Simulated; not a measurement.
Debugging vertical energies of changing the electron count of BClH2OS, SMILES OB(S)Cl (the Python package of the program (0.2.0)).

`bclh2os.xyz`
```text
6

O     0.48320    0.51240   -1.29240
B    -0.12680   -0.36510   -0.31790
S     0.86290   -0.86240    1.16940
Cl   -1.74960   -1.02550   -0.54570
H     0.17490    1.44970   -1.00070
H     0.39740    0.22690    1.94120
```

The script, `ip_bclh2os.py`:
```python
"""Removing and adding an electron on BClH2OS at fixed geometry."""

import dft as az

BASIS_SET = "def2-SVPD"
XC = "pbe0"


def total_energy(molecule, charge=0, unpaired=0):
    calc = (
        molecule.calculation()
        .basis(gaussian=BASIS_SET)
        .functional(XC)
    )
    if charge:
        calc = calc.charge(charge)
    if unpaired:
        calc = calc.spin("collinear", total=unpaired)
    report = calc.run(threads=1, pin="off").report
    if report["published_state_doubts"]:
        print("  doubts:", report["published_state_doubts"])
    return report["energy_ev"]

bclh2os = az.Crystal.molecule_from_extxyz("bclh2os.xyz")

# total-energy differences at one geometry
parent = total_energy(bclh2os, 0, 0)
cation = total_energy(bclh2os, 1, 1)
print(f"E(N)   = {parent:.5f} eV")
print(f"E(N-1) = {cation:.5f} eV  (1 unpaired)")
print(f"vertical ionisation energy {cation - parent:.3f} eV")
anion = total_energy(bclh2os, -1, 1)
print(f"E(N+1) = {anion:.5f} eV  (1 unpaired)")
print(f"vertical electron affinity {parent - anion:.3f} eV" + ("" if anion < parent else " (unbound in this basis)"))
print(f"fundamental gap IP - EA = {cation + anion - 2 * parent:.3f} eV")
```

```console
$ python ip_bclh2os.py
Traceback (most recent call last):
  File "ip_bclh2os.py", line 27, in <module>
    parent = total_energy(bclh2os, 0, 0)
  File "ip_bclh2os.py", line 22, in total_energy
    return report["energy_ev"]
           ~~~~~~^^^^^^^^^^^^^
KeyError: 'energy_ev'
```

What is wrong, and how is it mended?

The fault: the report has no such key (the free energy stands under free_energy_ev). The correction:

```diff
--- before
+++ after
@@ -21,3 +21,3 @@
         print("  doubts:", report["published_state_doubts"])
-    return report["energy_ev"]
+    return report["free_energy_ev"]
```

The mended script runs so:

Output of `python ip_bclh2os.py`:
```text
E(N)   = -26096.34363 eV
E(N-1) = -26086.60284 eV  (1 unpaired)
vertical ionisation energy 9.741 eV
E(N+1) = -26096.50071 eV  (1 unpaired)
vertical electron affinity 0.157 eV
fundamental gap IP - EA = 9.584 eV
```

What to keep in mind:
- Total energies depend on the basis set; only differences at equal settings carry meaning.
- The geometry is a force-field or estimated start, not a minimum of this method, and the basis set is short of its limit. All parts are taken at fixed geometry, without zero-point energy. At an unrelaxed start these energies can be a whole eV from those at the minimum, and a small affinity can change sign.
- Wall time of the script: 14 s on 1 thread of Intel(R) Xeon(R) Platinum 8488C (Sapphire Rapids), with other jobs on the host, peak memory 0.37 GiB.

(Lines on the test bed's own set-up are left out of the output.)
